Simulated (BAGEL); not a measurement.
# HF/x2c-SVPall (DKH2, density fitting with AutoAux) run of ClTl (TlCl)

What is the energy change on altering one bond length of ClTl (TlCl) at HF/x2c-SVPall (DKH2, density fitting with AutoAux)? 

Program for the calculation: BAGEL 1.2.2.

## (1) The structure to begin with

ClTl: 2 atoms, total charge 0, spin state singlet. SMILES: `[Cl][Tl]`. Geometry: the measured bond length.

Bond lengths: Cl1–Tl2 2.485 Å.

## (2) Energy and forces at HF/x2c-SVPall (DKH2, density fitting with AutoAux)

Input file input.json:

```json
{ "bagel" : [

{
  "title" : "molecule",
  "basis" : "x2c-svpall.json",
  "df_basis" : "x2c-svpall-autoaux.json",
  "angstrom" : false,
  "dkh" : true,
  "geometry" : [
    { "atom" : "Cl", "xyz" : [     0.00000000,     0.00000000,     0.00000000 ] },
    { "atom" : "Tl", "xyz" : [     0.00000000,     0.00000000,     4.69564061 ] }
  ]
},

{
  "title" : "force",
  "method" : [
    { "title" : "hf" }
  ]
}

]}
```

The basis set x2c-SVPall is read from a file made from the Basis Set Exchange's data (not shown).

Run with:

```bash
$ BAGEL_NUM_THREADS=1 BAGEL input.json > input.out
```

Log:

```text
* using 1 threads per process

  ===============================================================
  ===============================================================

  *** Geometry ***

  { "atom" : "Cl", "xyz" : [      0.000000,      0.000000,      0.000000 ] },
  { "atom" : "Tl", "xyz" : [      0.000000,      0.000000,      4.695641 ] },

  Number of auxiliary basis functions:      733

  Since a DF basis is specified, we compute 2- and 3-index integrals:
    o Being stored without compression. Storage requirement is 0.038 GB

  Number of basis functions:       80
  Number of electrons      :       98

    * METHOD: MOLECULE                             0.46

  The gradients will be computed analytically.

  *** RHF ***

  === Nuclear Repulsion ===
   293.2507221842

      * DIIS with orbital gradients will be used.

  === RHF iteration (x2c-svpall.json) ===
      0     -20682.11764212          0.05697131           0.22
      1     -20683.80445474          0.02121684           0.22
      2     -20684.07582950          0.00234380           0.21
      3     -20684.08117130          0.00046975           0.21
      4     -20684.08142304          0.00011288           0.21
      5     -20684.08146184          0.00003737           0.21
      6     -20684.08146550          0.00000882           0.20
      7     -20684.08146564          0.00000296           0.20
      8     -20684.08146566          0.00000087           0.20
      9     -20684.08146566          0.00000020           0.20
     10     -20684.08146566          0.00000005           0.20
     11     -20684.08146566          0.00000001           0.19
     12     -20684.08146566          0.00000000           0.20
    * SCF iteration converged.

    * Permanent dipole moment:
           (    0.000000,     0.000000,    -1.720646) a.u.

  * Nuclear energy gradient

    o Atom   0
        x         -0.0000000002
        y          0.0000000002
        z          0.0064466282
    o Atom   1
        x          0.0000000002
        y         -0.0000000002
        z         -0.0064471596
  * Gradient computed with                              2.92

    * METHOD: FORCE                                6.65

  ===============================================================
```

It took 7.5 s on 1 thread of AMD EPYC 9R14 (Zen 4), shared host; peak memory 0.37 GiB.

## (3) The distorted shape at the same level

Input file hf.json:

```json
{ "bagel" : [

{
  "title" : "molecule",
  "basis" : "x2c-svpall.json",
  "df_basis" : "x2c-svpall-autoaux.json",
  "dkh" : true,
  "geometry" : [
    { "atom" : "Cl", "xyz" : [     0.00000000,     0.00000000,    -2.34774660 ] },
    { "atom" : "Tl", "xyz" : [     0.00000000,     0.00000000,     4.69564061 ] }
  ]
},

{
  "title" : "force",
  "method" : [
    { "title" : "hf" }
  ]
}

]}
```

The basis set x2c-SVPall is read from a file made from the Basis Set Exchange's data (not shown).

Run with:

```bash
$ BAGEL_NUM_THREADS=1 BAGEL hf.json > hf.out
```

Log:

```text
* using 1 threads per process

  ===============================================================
  ===============================================================

  *** Geometry ***

  { "atom" : "Cl", "xyz" : [      0.000000,      0.000000,     -2.347747 ] },
  { "atom" : "Tl", "xyz" : [      0.000000,      0.000000,      4.695641 ] },

  Number of auxiliary basis functions:      733

  Since a DF basis is specified, we compute 2- and 3-index integrals:
    o Being stored without compression. Storage requirement is 0.038 GB

  Number of basis functions:       80
  Number of electrons      :       98

    * METHOD: MOLECULE                             0.44

  The gradients will be computed analytically.

  *** RHF ***

  === Nuclear Repulsion ===
   195.5025272563

      * DIIS with orbital gradients will be used.

  === RHF iteration (x2c-svpall.json) ===
      0     -20682.11891547          0.05748025           0.22
      1     -20683.81629782          0.01861621           0.23
      2     -20684.00822158          0.00162240           0.21
      3     -20684.01091828          0.00031755           0.20
      4     -20684.01109633          0.00010779           0.20
      5     -20684.01113465          0.00005297           0.21
      6     -20684.01114443          0.00001261           0.19
      7     -20684.01114505          0.00000553           0.19
      8     -20684.01114519          0.00000182           0.19
      9     -20684.01114520          0.00000028           0.19
     10     -20684.01114521          0.00000008           0.20
     11     -20684.01114521          0.00000004           0.18
     12     -20684.01114520          0.00000001           0.19
     13     -20684.01114520          0.00000000           0.19
    * SCF iteration converged.

    * Permanent dipole moment:
           (    0.000000,     0.000000,    -5.096465) a.u.

  * Nuclear energy gradient

    o Atom   0
        x          0.0000000001
        y          0.0000000001
        z         -0.0319112659
    o Atom   1
        x         -0.0000000001
        y         -0.0000000001
        z          0.0319107344
  * Gradient computed with                              2.87

    * METHOD: FORCE                                6.70

  ===============================================================
```

It took 7.5 s on 1 thread of AMD EPYC 9R14 (Zen 4), shared host; peak memory 0.37 GiB.

## (4) Results

Level: HF/x2c-SVPall (DKH2, density fitting with AutoAux).

| quantity | value |
| --- | --- |
| first shape: total energy | -20684.08147 Eh |
| first shape: dipole moment | 4.37 D |
| first shape: largest force on an atom | 0.332 eV/Å |
| distorted shape: total energy | -20684.01115 Eh |
| distorted shape: dipole moment | 12.95 D |
| distorted shape: largest force on an atom | 1.641 eV/Å |
| energy change with the Cl1–Tl2 bond stretched from 2.485 to 3.727 Å | 1.914 eV |

What this shows: One bond (distorted shape) is far stretched, which a spin-restricted single reference describes badly; a broken-symmetry solution may lie lower. With the Cl1–Tl2 bond stretched from 2.485 to 3.727 Å the energy rises by 1.91 eV (44 kcal/mol). The first shape isn't relaxed at this level, so the change isn't measured from a minimum. The largest force (first shape) is 0.33 eV/Å: the shape isn't a stationary point for this species at this level.
